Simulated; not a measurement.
# MoS: energy against volume, part 2 of 2

Aim, for MoS: follow the energy without spin against volume.

DFT PBE+U, scalar-relativistic, plane waves, PAW. Earlier steps stand in the parts before.

**6. V/V0 = 1, start: no spin polarisation**

The input, input.yaml:

```yaml
crystal:
  lattice:
    - [3.816471987, -1.0e-10, 0.0]
    - [-1.9082359934, 3.3051616936, 0.0]
    - [0.0, 0.0, 6.6447851839]
  atoms:
    - { symbol: Mo, position: [0.0, 0.0, 0.0] }
    - { symbol: Mo, position: [0.0, 0.0, 0.5] }
    - { symbol: S, position: [0.3333333333, 0.6666666667, 0.25] }
    - { symbol: S, position: [0.6666666667, 0.3333333333, 0.75] }
basis:
  ecutwfc: 420
kpoints:
  mp_grid: { grid: [12, 12, 6] }
hamiltonian:
  xc: pbe
  hubbard: { sites: [{ species: Mo, l: d, u_eff: 4.38 }] }
scf:
  occupations: { method: gaussian, width: 0.1 }
output:
  forces: true
  stress: true
  eigenvalues: true
  write_density: true
  write_potential: true
  elf: true
  volumetric_format: npy
```

The run is started by

```
$ dft run input.yaml --threads 1 --pin off --max-ram 2560MiB --backend cpu --events-out ev --progress --plain --runs-dir out
```

The log of the run, shortened:

```text
Warning: RAYON_NUM_THREADS=1 ignored (pool sized by the plan → 1); use --threads N
Mo: projections on atomic orbitals take those of the free atom [Ar 3d10] 4s2 4p6 4d5 5s1, of charge +0.00 (hamiltonian.pseudopotentials.projection_atoms); the dataset's partial waves leave at most 6.0e-6 of an orbital's norm unspanned inside its sphere
S: projections on atomic orbitals take those of the free atom [Ne] 3s2 3p4, of charge +0.00 (hamiltonian.pseudopotentials.projection_atoms); the dataset's partial waves leave at most 1.6e-7 of an orbital's norm unspanned inside its sphere
[...]
Pseudopotentials: kind: paw
Pseudopotential: Mo, paw, valence charge 14, recommended cutoff 420 eV (normal), Mo.paw
Pseudopotential: S, paw, valence charge 6, recommended cutoff 420 eV (normal), S.paw
Functional definition: PBE
[...]
Crystal: 4 atoms, lattice volume = 83.818 Å³
[...]
SCF iter  12: F=-11706.076296 eV  HF=-11706.076296 eV  |F-HF|=2.52e-8  |Δ(HF+E_count)|=   5.23e-8  Δρ=8.83e-6  dr2=4.66e-8  ethr=2.50e-10  ⟨swp⟩=9.4  Hψ=12415  notcnv=0
[...]
SCF converged after 12 iterations
Free energy (F): -11706.076296 eV
[...]
E sigma→0 (E₀):  -11706.073714 eV
Entropy (-TS):   -0.005165 eV (-1.291 meV/atom)
Fermi energy:    10.187869 eV
[...]
--- Forces (eV/Å), atoms counted from 1 ---
  atom   1  Mo    -0.00000000     0.00000000     0.00000000
  atom   2  Mo     0.00000000     0.00000000     0.00000000
  atom   3  S      0.00000000     0.00000000     0.00000000
  atom   4  S     -0.00000000     0.00000000     0.00000000
[...]
--- Stress (GPa, compression-positive) ---
      -15.163690       0.000000       0.000000
       -0.000000     -15.163690       0.000000
        0.000000       0.000000     -14.065270
  P = ⅓ Tr σ = -14.7976 GPa (-147.976 kbar)
--- Band table (eV; the first three rows and the last of 76) ---
[... band rows left out ...]
[...]
Occupation matrices written to <dir>
```

It took 16 s on 1 thread of Intel Xeon Platinum 8259CL at 2.50GHz (Skylake/Cascade Lake), shared host; peak memory 0.56 GiB.

Density in a lattice plane of the grid's cell (edges 3.82 and 6.64 Å, at 0.000 of the third edge), which holds Mo.

Ten even steps from ' ' (0.09 e/Å³) to '@' (6.35 e/Å³):
```
@@%%++..              ..++%%
==--..                  ..--
                            
                            
                            
                            
                            
==--..                  ..--
@@%%++..              ..++%%
@@@@##::              ::##@@
@@%%++..              ..++%%
==--..                  ..--
                            
                            
                            
                            
                            
==--..                  ..--
@@%%++..              ..++%%
@@@@##::              ::##@@
```
Columns run along the first of these edges and rows up along the second, over one cell in 14 and 20 even steps from the bottom left corner. Atoms in the plane (fractional): Mo at (0.00, 0.00), Mo at (0.00, 0.50).

ELF in the same plane.

Values, 12 rows by 6 columns:
```
0.65 0.61 0.17 0.23 0.17 0.61
0.05 0.15 0.38 0.56 0.38 0.15
0.09 0.23 0.57 0.65 0.57 0.23
0.05 0.15 0.38 0.56 0.38 0.15
0.65 0.61 0.17 0.23 0.17 0.61
0.24 0.67 0.11 0.10 0.11 0.67
0.65 0.61 0.17 0.23 0.17 0.61
0.05 0.15 0.38 0.56 0.38 0.15
0.09 0.23 0.57 0.65 0.57 0.23
0.05 0.15 0.38 0.56 0.38 0.15
0.65 0.61 0.17 0.23 0.17 0.61
0.24 0.67 0.11 0.10 0.11 0.67
```
Columns run along the first of these edges and rows up along the second, over one cell in 6 and 12 even steps from the bottom left corner. Atoms in the plane (fractional): Mo at (0.00, 0.00), Mo at (0.00, 0.50).

Both are smooth fields of the valence electrons: close to the nuclei they are not physical.

The highest ELF values outside the cores: 0.89 beside S, off the lines to its neighbours, 0.9 Å from S.

Result: -2926.5184 eV/atom at zero smearing, pressure -14.80 GPa and no gap on the mesh. The log warns that the count of filled bands differs between k-points.

**7. V/V0 = 1.04, start: no spin polarisation**

Changes to input.yaml since step 6:

```diff
@@ -2,5 +2,5 @@
   lattice:
-    - [3.816471987, -1.0e-10, 0.0]
-    - [-1.9082359934, 3.3051616936, 0.0]
-    - [0.0, 0.0, 6.6447851839]
+    - [3.866694483, -1.0e-10, 0.0]
+    - [-1.9333472415, 3.348655651, 0.0]
+    - [0.0, 0.0, 6.7322265954]
   atoms:
@@ -23,5 +23 @@
   eigenvalues: true
-  write_density: true
-  write_potential: true
-  elf: true
-  volumetric_format: npy
```

The run is started by

```
$ dft run input.yaml --threads 1 --pin off --max-ram 2560MiB --backend cpu --events-out ev --progress --plain --runs-dir out
```

The log of the run, shortened:

```text
Warning: RAYON_NUM_THREADS=1 ignored (pool sized by the plan → 1); use --threads N
Mo: projections on atomic orbitals take those of the free atom [Ar 3d10] 4s2 4p6 4d5 5s1, of charge +0.00 (hamiltonian.pseudopotentials.projection_atoms); the dataset's partial waves leave at most 6.0e-6 of an orbital's norm unspanned inside its sphere
S: projections on atomic orbitals take those of the free atom [Ne] 3s2 3p4, of charge +0.00 (hamiltonian.pseudopotentials.projection_atoms); the dataset's partial waves leave at most 1.6e-7 of an orbital's norm unspanned inside its sphere
[...]
[... 4 set-up lines as earlier in the session ...]
[...]
Crystal: 4 atoms, lattice volume = 87.170 Å³
[...]
the search or the solves at the SCF's close seem to have found levels that the self-consistency loop had missed (the run counts 1). By its estimate they hold under 1e-12 electrons; where the run keeps them, the occupations were computed again with them
[...]
SCF converged after 12 iterations
Free energy (F): -11705.762879 eV
[...]
E sigma→0 (E₀):  -11705.761370 eV
Entropy (-TS):   -0.003018 eV (-0.754 meV/atom)
Fermi energy:    9.602026 eV
[...]
--- Forces (eV/Å), atoms counted from 1 ---
  atom   1  Mo     0.00000000    -0.00000000     0.00000000
  atom   2  Mo     0.00000000     0.00000000     0.00000000
  atom   3  S     -0.00000000     0.00000000     0.00000000
  atom   4  S      0.00000000    -0.00000000     0.00000000
[...]
--- Stress (GPa, compression-positive) ---
      -15.253283       0.000000       0.000000
        0.000000     -15.253283       0.000000
        0.000000       0.000000     -14.937218
  P = ⅓ Tr σ = -15.1479 GPa (-151.479 kbar)
--- Band table (eV; the first three rows and the last of 76) ---
[... band rows left out ...]
[...]
Occupation matrices written to <dir>
```

Run time: 17 s. Hardware: 1 thread of Intel Xeon Platinum 8259CL at 2.50GHz (Skylake/Cascade Lake), shared host; peak memory 0.58 GiB.

This run gives -2926.4403 eV/atom at zero smearing, pressure -15.15 GPa and no gap on the mesh. The log warns that the count of filled bands differs between k-points.

**8. V/V0 = 1.1, start: no spin polarisation**

Changes to input.yaml since step 7:

```diff
@@ -2,5 +2,5 @@
   lattice:
-    - [3.866694483, -1.0e-10, 0.0]
-    - [-1.9333472415, 3.348655651, 0.0]
-    - [0.0, 0.0, 6.7322265954]
+    - [3.9396681434, -1.0e-10, 0.0]
+    - [-1.9698340716, 3.4118526947, 0.0]
+    - [0.0, 0.0, 6.8592796168]
   atoms:
```

The run is started by

```
$ dft run input.yaml --threads 1 --pin off --max-ram 2560MiB --backend cpu --events-out ev --progress --plain --runs-dir out
```

The log of the run, shortened:

```text
Warning: RAYON_NUM_THREADS=1 ignored (pool sized by the plan → 1); use --threads N
Mo: projections on atomic orbitals take those of the free atom [Ar 3d10] 4s2 4p6 4d5 5s1, of charge +0.00 (hamiltonian.pseudopotentials.projection_atoms); the dataset's partial waves leave at most 6.0e-6 of an orbital's norm unspanned inside its sphere
S: projections on atomic orbitals take those of the free atom [Ne] 3s2 3p4, of charge +0.00 (hamiltonian.pseudopotentials.projection_atoms); the dataset's partial waves leave at most 1.6e-7 of an orbital's norm unspanned inside its sphere
[...]
[... 4 set-up lines as earlier in the session ...]
[...]
Crystal: 4 atoms, lattice volume = 92.199 Å³
[...]
SCF iter  13: F=-11705.277077 eV  HF=-11705.277077 eV  |F-HF|=6.29e-9  |Δ(HF+E_count)|=   9.70e-8  Δρ=3.20e-6  dr2=1.20e-8  ethr=2.50e-10  ⟨swp⟩=5.6  Hψ=7210  notcnv=0
[...]
SCF converged after 13 iterations
Free energy (F): -11705.277077 eV
[...]
E sigma→0 (E₀):  -11705.276875 eV
Entropy (-TS):   -0.000404 eV (-0.101 meV/atom)
Fermi energy:    8.809722 eV
[...]
--- Forces (eV/Å), atoms counted from 1 ---
  atom   1  Mo    -0.00000000     0.00000000     0.00000000
  atom   2  Mo    -0.00000000     0.00000000     0.00000000
  atom   3  S      0.00000000    -0.00000000     0.00000000
  atom   4  S      0.00000000     0.00000000    -0.00000000
[...]
--- Stress (GPa, compression-positive) ---
      -15.573408       0.000000      -0.000000
        0.000000     -15.573408       0.000000
        0.000000       0.000000     -16.231381
  P = ⅓ Tr σ = -15.7927 GPa (-157.927 kbar)
--- Band table (eV; the first three rows and the last of 76) ---
[... band rows left out ...]
[...]
Occupation matrices written to <dir>
```

Run time: 17 s. Hardware: 1 thread of Intel Xeon Platinum 8259CL at 2.50GHz (Skylake/Cascade Lake), shared host; peak memory 0.59 GiB.

This run gives -2926.3192 eV/atom at zero smearing, pressure -15.79 GPa and a gap of 0.10 eV on the mesh.

**9. V/V0 = 1.18, start: no spin polarisation**

Changes to input.yaml since step 8:

```diff
@@ -2,5 +2,5 @@
   lattice:
-    - [3.9396681434, -1.0e-10, 0.0]
-    - [-1.9698340716, 3.4118526947, 0.0]
-    - [0.0, 0.0, 6.8592796168]
+    - [4.0329491678, -1.0e-10, 0.0]
+    - [-2.0164745838, 3.4926364315, 0.0]
+    - [0.0, 0.0, 7.0216893951]
   atoms:
```

The run is started by

```
$ dft run input.yaml --threads 1 --pin off --max-ram 2560MiB --backend cpu --events-out ev --progress --plain --runs-dir out
```

The log of the run, shortened:

```text
Warning: RAYON_NUM_THREADS=1 ignored (pool sized by the plan → 1); use --threads N
Mo: projections on atomic orbitals take those of the free atom [Ar 3d10] 4s2 4p6 4d5 5s1, of charge +0.00 (hamiltonian.pseudopotentials.projection_atoms); the dataset's partial waves leave at most 6.0e-6 of an orbital's norm unspanned inside its sphere
S: projections on atomic orbitals take those of the free atom [Ne] 3s2 3p4, of charge +0.00 (hamiltonian.pseudopotentials.projection_atoms); the dataset's partial waves leave at most 1.6e-7 of an orbital's norm unspanned inside its sphere
[...]
[... 4 set-up lines as earlier in the session ...]
[...]
Crystal: 4 atoms, lattice volume = 98.905 Å³
[...]
SCF iter  13: F=-11704.602650 eV  HF=-11704.602650 eV  |F-HF|=4.98e-9  |Δ(HF+E_count)|=   2.10e-7  Δρ=3.08e-6  dr2=1.45e-8  ethr=2.50e-10  ⟨swp⟩=5.7  Hψ=7458  notcnv=0
[...]
SCF converged after 13 iterations
Free energy (F): -11704.602650 eV
[...]
E sigma→0 (E₀):  -11704.602649 eV
Entropy (-TS):   -0.000001 eV (-0.000 meV/atom)
Fermi energy:    7.903437 eV
[...]
--- Forces (eV/Å), atoms counted from 1 ---
  atom   1  Mo     0.00000000     0.00000000    -0.00000000
  atom   2  Mo     0.00000000     0.00000000     0.00000000
  atom   3  S     -0.00000000     0.00000000    -0.00000000
  atom   4  S      0.00000000    -0.00000000     0.00000000
[...]
--- Stress (GPa, compression-positive) ---
      -15.813281      -0.000000       0.000000
        0.000000     -15.813281       0.000000
        0.000000       0.000000     -17.430055
  P = ⅓ Tr σ = -16.3522 GPa (-163.522 kbar)
--- Band table (eV; the first three rows and the last of 76) ---
[... band rows left out ...]
[...]
Occupation matrices written to <dir>
```

Run time: 17 s. Hardware: 1 thread of Intel Xeon Platinum 8259CL at 2.50GHz (Skylake/Cascade Lake), shared host; peak memory 0.58 GiB.

Read-out: -2926.1507 eV/atom at zero smearing, pressure -16.35 GPa and a gap of 0.48 eV on the mesh.

**10. What the volume changes**

The cell is scaled evenly at fixed fractional positions; V0 is the volume of the base cell. Start: no spin polarisation.

| V/V0 | energy above the lowest (meV/atom) | pressure (GPa) |
| --- | --- | --- |
| 0.80 | 0.00 | -5.9 |
| 0.86 | 67.6 | -10.8 |
| 0.92 | 163 | -13.4 |
| 0.96 | 236 | -14.3 |
| 1.00 | 311 | -14.8 |
| 1.04 | 389 | -15.1 |
| 1.10 | 511 | -15.8 |
| 1.18 | 679 | -16.4 |

**11. Outcome**

What follows sums up all 2 parts.

| quantity | value |
| --- | --- |
| lowest point, start “no spin polarisation” | V/V0 = 0.80 |

What this shows: For the start “no spin polarisation” the lowest point lies at V/V0 = 0.80, at the edge of the range, so the minimum is not bracketed. The base cell is magnetic, so this curve without spin is not the ground state's.
